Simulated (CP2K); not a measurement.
# CH8AlClSi2 (SMILES [SiH3][CH2][AlH][SiH2]Cl) at MNDO

What is the energy difference between two shapes of CH8AlClSi2 at MNDO? 

Program for the calculation: CP2K 2026.2.

5 further runs of the same task are left out: 2 that didn't finish, 3 set aside as unsound or not needed.

## (1) The system as given

CH8AlClSi2 has 13 atoms, charge 0, and is taken as a singlet. As SMILES, `[SiH3][CH2][AlH][SiH2]Cl`. The shape comes from a force field and isn't a relaxed structure. This is one conformer, not always the lowest.

Bond lengths: Si1–C2 1.802 Å, C2–Al3 1.993 Å, Al3–Si4 2.356 Å, Si4–Cl5 2.158 Å, Si1–H6 1.509 Å, Si1–H7 1.503 Å, Si1–H8 1.432 Å, C2–H9 1.130 Å, C2–H10 1.129 Å, Al3–H11 1.611 Å, Si4–H12 1.446 Å, Si4–H13 1.407 Å. Some angles: Si1–C2–Al3 108.7°, C2–Al3–Si4 121.0°, Al3–Si4–Cl5 106.9°, Si1–C2–H9 109.9°, Si1–C2–H10 109.0°, Al3–C2–H9 111.9°, Al3–C2–H10 110.4°, C2–Si1–H6 111.3°, C2–Si1–H7 110.2°, C2–Si1–H8 112.3°.

## (2) Energy and gradient at MNDO

The input, gas.inp:

```
&GLOBAL
 PROJECT_NAME gas
 RUN_TYPE ENERGY_FORCE
 PRINT_LEVEL MEDIUM
&END GLOBAL

&FORCE_EVAL
 METHOD Quickstep
 &DFT
  &QS
   METHOD MNDO
   EPS_DEFAULT 1.0E-10
   &SE
    &COULOMB
     CUTOFF [angstrom] 50
     RC_RANGE [angstrom] 0
    &END COULOMB
    &EXCHANGE
     CUTOFF [angstrom] 50
     RC_RANGE [angstrom] 0
    &END EXCHANGE
   &END SE
  &END QS
  &POISSON
   PERIODIC NONE
   POISSON_SOLVER ANALYTIC
  &END POISSON
  &SCF
   SCF_GUESS ATOMIC
   EPS_SCF 1.0E-06
   MAX_SCF 80
   ADDED_MOS 8
   &DIAGONALIZATION
    ALGORITHM STANDARD
   &END DIAGONALIZATION
   &MIXING
    METHOD DIRECT_P_MIXING
    ALPHA 0.4
   &END MIXING
  &END SCF
  &PRINT
   &MOMENTS
    PERIODIC F
    REFERENCE COM
    MAX_MOMENT 1
   &END MOMENTS
   &MO ON
    ENERGIES T
    OCCUPATION_NUMBERS T
    NDIGITS 6
    &EACH
     QS_SCF 0
    &END EACH
    ADD_LAST NUMERIC
   &END MO
   &HIRSHFELD OFF
   &END HIRSHFELD
  &END PRINT
 &END DFT
 &SUBSYS
  &CELL
   ABC 16 16.4 17.6
   PERIODIC NONE
  &END CELL
  &COORD
   Si    -1.290000     0.793400     1.246400
   C      0.376100     0.144800     1.469300
   Al     0.771000    -1.128200    -0.011800
   Si     0.890900    -0.389100    -2.245800
   Cl    -1.094700     0.246800    -2.802500
   H     -1.667000     1.733600     2.364700
   H     -1.363200     1.619100    -0.007300
   H     -2.272400    -0.245900     1.165900
   H      1.119200     0.995100     1.502900
   H      0.435500    -0.381300     2.466400
   H      1.155300    -2.645300     0.369100
   H      1.232400    -1.508600    -3.095700
   H      1.727500     0.730900    -2.406900
  &END COORD
  &TOPOLOGY
   &CENTER_COORDINATES
   &END CENTER_COORDINATES
  &END TOPOLOGY
 &END SUBSYS
 &PRINT
  &FORCES ON
  &END FORCES
 &END PRINT
&END FORCE_EVAL
```

Run with:

```
$ OMP_NUM_THREADS=1 cp2k.psmp gas.inp > gas.out
```

Output, cut to the lines that bear on the results:

```text
CP2K| version string:                                       CP2K version 2026.2
[...]
 GLOBAL| Method name                                                        CP2K
[...]
 GLOBAL| Run type                                                   ENERGY_FORCE
[...]
                             - Atoms:                                         13
[...]
                             - Spherical basis functions:                     28
[...]
 Number of electrons:                                                         30
[...]
     1 P_Mix/Diag. 0.40E+00    0.0     0.78799453       -24.3176222535 -2.43E+01
[...]
    18 DIIS/Diag.  0.46E-06    0.0     0.00000091       -30.0956913936 -2.18E-11
  *** SCF run converged in    18 steps ***
  Core-core repulsion energy [eV]:                           1722.59267620707965
  Core Hamiltonian energy [eV]:                             -1248.17778515690975
  Two-electron integral energy [eV]:                        -2586.72060397758924
  Electronic energy [eV]:                                   -2541.53808714570459
  Total energy [eV]:                                         -818.94541093862472
  Atomic reference energy [eV]:                               818.62134665431802
  Heat of formation [kcal/mol]:                                -7.47310052095599
[...]
 SE_DIPOLE| Moment [Debye]         -3.20719047       0.99675488      -0.94155634
 SE_DIPOLE| Derivative [a.u.]       0.00000000       0.00000000       0.00000000
 ENERGY| Total FORCE_EVAL ( QS ) energy [hartree]            -30.095691393562234
 FORCES| Atomic forces [hartree/bohr]
 FORCES|   Atom     x               y               z               |f|
 FORCES|      1 -2.43832375E-02  3.84055862E-02 -2.83261487E-03   4.55802044E-02
 FORCES|      2  6.18889847E-03 -2.57274909E-02 -2.04124135E-02   3.34196480E-02
 FORCES|      3  1.00471260E-02 -1.94572414E-03  3.47336625E-02   3.62099143E-02
 FORCES|      4 -3.45044173E-03 -1.26569769E-02  1.77817720E-04   1.31200698E-02
 FORCES|      5  1.55576484E-02 -6.07618642E-03  9.20351471E-04   1.67274479E-02
 FORCES|      6  1.10082817E-02 -2.73770440E-02 -2.91009780E-02   4.14433556E-02
 FORCES|      7  2.98459430E-03 -2.22455218E-02  3.41049779E-02   4.08279384E-02
 FORCES|      8  1.55042503E-02  1.32372338E-02  1.85315236E-03   2.04704741E-02
 FORCES|      9 -9.77729436E-03 -1.75727926E-02 -3.62796084E-03   2.04343002E-02
 FORCES|     10  2.96320462E-03  6.52630893E-03 -1.76422624E-02   1.90426551E-02
 FORCES|     11 -1.31994669E-02  4.48461363E-02 -1.03629675E-02   4.78831177E-02
 FORCES|     12 -5.56502863E-03  2.34626737E-02  1.27364307E-02   2.72705568E-02
 FORCES|     13 -7.87853465E-03 -1.28762023E-02 -5.47195520E-04   1.51052083E-02
[...]
```

It took 0.24 s on 1 thread of Arm Neoverse V2, shared host.

## (3) The distorted shape, same level

The input, qs.inp:

```
&GLOBAL
 PROJECT_NAME qs
 RUN_TYPE ENERGY_FORCE
 PRINT_LEVEL MEDIUM
&END GLOBAL

&FORCE_EVAL
 METHOD Quickstep
 &DFT
  &QS
   METHOD MNDO
   EPS_DEFAULT 1.0E-10
   &SE
    &COULOMB
     CUTOFF [angstrom] 50
     RC_RANGE [angstrom] 0
    &END COULOMB
    &EXCHANGE
     CUTOFF [angstrom] 50
     RC_RANGE [angstrom] 0
    &END EXCHANGE
   &END SE
  &END QS
  &POISSON
   PERIODIC NONE
   POISSON_SOLVER ANALYTIC
  &END POISSON
  &SCF
   SCF_GUESS ATOMIC
   EPS_SCF 1.0E-06
   MAX_SCF 80
   ADDED_MOS 8
   &DIAGONALIZATION
    ALGORITHM STANDARD
   &END DIAGONALIZATION
   &MIXING
    METHOD DIRECT_P_MIXING
    ALPHA 0.4
   &END MIXING
  &END SCF
  &PRINT
   &MOMENTS
    PERIODIC F
    REFERENCE COM
    MAX_MOMENT 1
   &END MOMENTS
   &MO ON
    ENERGIES T
    OCCUPATION_NUMBERS T
    NDIGITS 6
    &EACH
     QS_SCF 0
    &END EACH
    ADD_LAST NUMERIC
   &END MO
   &HIRSHFELD OFF
   &END HIRSHFELD
  &END PRINT
 &END DFT
 &SUBSYS
  &CELL
   ABC 16 16.4 17.7
   PERIODIC NONE
  &END CELL
  &COORD
   Si    -1.242394     0.679427     1.154095
   C      0.310879     0.219991     1.470202
   Al     0.667883    -1.221413    -0.084155
   Si     0.953286    -0.292828    -2.174416
   Cl    -1.021690     0.264401    -2.774478
   H     -1.617198     1.741100     2.304602
   H     -1.459746     1.546961     0.025069
   H     -2.279000    -0.122076     1.056868
   H      1.032297     0.919231     1.483950
   H      0.354698    -0.333163     2.511632
   H      1.124275    -2.708312     0.399301
   H      1.247592    -1.483199    -3.149913
   H      1.750084     0.540596    -2.351060
  &END COORD
  &TOPOLOGY
   &CENTER_COORDINATES
   &END CENTER_COORDINATES
  &END TOPOLOGY
 &END SUBSYS
 &PRINT
  &FORCES ON
  &END FORCES
 &END PRINT
&END FORCE_EVAL
```

Run with:

```
$ OMP_NUM_THREADS=1 cp2k.psmp qs.inp > qs.out
```

Output, cut to the lines that bear on the results:

```text
CP2K| version string:                                       CP2K version 2026.2
[...]
 GLOBAL| Method name                                                        CP2K
[...]
 GLOBAL| Run type                                                   ENERGY_FORCE
[...]
                             - Atoms:                                         13
[...]
                             - Spherical basis functions:                     28
[...]
 Number of electrons:                                                         30
[...]
     1 P_Mix/Diag. 0.40E+00    0.0     0.78874212       -24.1466158812 -2.41E+01
[...]
    20 DIIS/Diag.  0.27E-06    0.0     0.00000065       -30.0123881826 -1.32E-11
  *** SCF run converged in    20 steps ***
  Core-core repulsion energy [eV]:                           1754.39582742167727
  Core Hamiltonian energy [eV]:                             -1248.93550768905789
  Two-electron integral energy [eV]:                        -2644.27787004486981
  Electronic energy [eV]:                                   -2571.07444271149279
  Total energy [eV]:                                         -816.67861528981564
  Atomic reference energy [eV]:                               818.62134665431802
  Heat of formation [kcal/mol]:                                44.80045310516955
[...]
 SE_DIPOLE| Moment [Debye]         -3.80262580       1.67854357      -0.47317237
 SE_DIPOLE| Derivative [a.u.]       0.00000000       0.00000000       0.00000000
 ENERGY| Total FORCE_EVAL ( QS ) energy [hartree]            -30.012388182641338
[...]
```

Wall time 0.24 s (1 thread of Arm Neoverse V2, shared host).

## (4) Summary of results

Level: MNDO.

| quantity | value |
| --- | --- |
| first shape: total energy | -30.09569 Eh |
| first shape: dipole moment | 3.49 D |
| first shape: HOMO energy | -9.72 eV |
| first shape: LUMO energy | -1.28 eV |
| first shape: HOMO–LUMO gap | 8.44 eV |
| first shape: heat of formation at this unrelaxed shape | -7.5 kcal/mol |
| first shape: largest force on an atom | 2.462 eV/Å |
| distorted shape: total energy | -30.01239 Eh |
| distorted shape: dipole moment | 4.18 D |
| distorted shape: HOMO energy | -9.60 eV |
| distorted shape: LUMO energy | -1.74 eV |
| distorted shape: HOMO–LUMO gap | 7.86 eV |
| distorted shape: heat of formation at this unrelaxed shape | 44.8 kcal/mol |
| distorted shape: largest force on an atom | 7.848 eV/Å |
| energy change with the atoms displaced | 2.267 eV |

**Reading.** With the atoms displaced the energy rises by 2.27 eV (219 kJ/mol). The first shape isn't relaxed at this level, so the change isn't measured from a minimum. The largest force (first shape) is 2.46 eV/Å: the shape isn't a stationary point for this species at this level.
